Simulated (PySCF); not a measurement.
# C4H4CeO8 (Ce(HCOO)4): the cost of one run

Method: BP86, Ce lcecp-2-SVP with ECP46, O def2-SVP, C def2-SVP, H def2-SVP; scalar-relativistic core potentials, no spin–orbit coupling; program: PySCF 2.14.0.

3 further runs of the same task are left out: 2 for a known fault of the program, 1 that didn't finish.

## (1) Starting geometry

17 atoms, charge 0, spin multiplicity 1.

Bond lengths: Ce1–O2 2.407 Å, Ce1–O3 2.407 Å, Ce1–C4 2.762 Å, Ce1–O6 2.407 Å, Ce1–O7 2.407 Å, Ce1–C8 2.762 Å, Ce1–O10 2.407 Å, Ce1–O11 2.407 Å, Ce1–C12 2.762 Å, Ce1–O14 2.407 Å, Ce1–O15 2.407 Å, Ce1–C16 2.762 Å, O2–C4 1.263 Å, O3–C4 1.263 Å, C4–H5 1.100 Å, O6–C8 1.263 Å, O7–C8 1.263 Å, C8–H9 1.100 Å and more. Angles: O2–Ce1–O3 54.4°, O2–Ce1–C4 27.2°, O2–Ce1–O6 66.4°, O2–Ce1–O7 105.3°, O2–Ce1–C8 85.6°, O2–Ce1–O10 93.2°, O2–Ce1–O11 118.2°, O2–Ce1–C12 107.2°, O2–Ce1–O14 105.3°, O2–Ce1–O15 158.0°, O2–Ce1–C16 132.0°, O3–Ce1–C4 27.2°, O3–Ce1–O6 105.3°, O3–Ce1–O7 158.0°, O3–Ce1–C8 132.0°, O3–Ce1–O10 118.2°, O3–Ce1–O11 93.2°, O3–Ce1–C12 107.2° and more.

As a file:

```xyz
17
charge 0, multiplicity 1
Ce    0.0000    0.0000    0.0000
O     1.2364    0.4586    2.0142
O     1.2364    2.0142    0.4586
C     1.5944    1.5944    1.5944
H     2.2294    2.2294    2.2294
O    -1.2364   -0.4586    2.0142
O    -1.2364   -2.0142    0.4586
C    -1.5944   -1.5944    1.5944
H    -2.2294   -2.2294    2.2294
O     1.2364   -2.0142   -0.4586
O     1.2364   -0.4586   -2.0142
C     1.5944   -1.5944   -1.5944
H     2.2294   -2.2294   -2.2294
O    -1.2364    2.0142   -0.4586
O    -1.2364    0.4586   -2.0142
C    -1.5944    1.5944   -1.5944
H    -2.2294    2.2294   -2.2294
```

Formal oxidation states: Ce +4. Ligands: HCOO is formate. The 4f shell is empty and lies in the core potential.

## (2) SCF at the start, singlet

run.py (the lines that set the calculation)

```python
mol = gto.M(atom='''
Ce     0.00000     0.00000     0.00000
O      1.23640     0.45860     2.01420
O      1.23640     2.01420     0.45860
C      1.59440     1.59440     1.59440
H      2.22940     2.22940     2.22940
O     -1.23640    -0.45860     2.01420
O     -1.23640    -2.01420     0.45860
C     -1.59440    -1.59440     1.59440
H     -2.22940    -2.22940     2.22940
O      1.23640    -2.01420    -0.45860
O      1.23640    -0.45860    -2.01420
C      1.59440    -1.59440    -1.59440
H      2.22940    -2.22940    -2.22940
O     -1.23640     2.01420    -0.45860
O     -1.23640     0.45860    -2.01420
C     -1.59440     1.59440    -1.59440
H     -2.22940     2.22940    -2.22940''',
    basis={'Ce': 'lcecp-2-SVP', 'O': 'def2-SVP', 'C': 'def2-SVP', 'H': 'def2-SVP'},
    ecp={'Ce': 'lcecp-2-SVP'},
    charge=0, spin=0)
mf = dft.RKS(mol, xc='B88,P86')
mf.grids.atom_grid = (50, 194)  # f atoms: unpruned, at least (60, 302)
mf = mf.density_fit()  # fitting sets: Ce AutoAux, O def2-universal-JKFIT, C def2-universal-JKFIT, H def2-universal-JKFIT
mf.conv_tol = 1e-08; mf.max_cycle = 55
mf.kernel(dm0)  # dm0: free metal ions and neutral atoms
```

Started as:

```console
> OMP_NUM_THREADS=4 python run.py
```

What time and memory should one allow on 4 threads of Intel Xeon Platinum 8488C (Sapphire Rapids), shared host?

About 10 s, with a peak of 1.2 GiB.
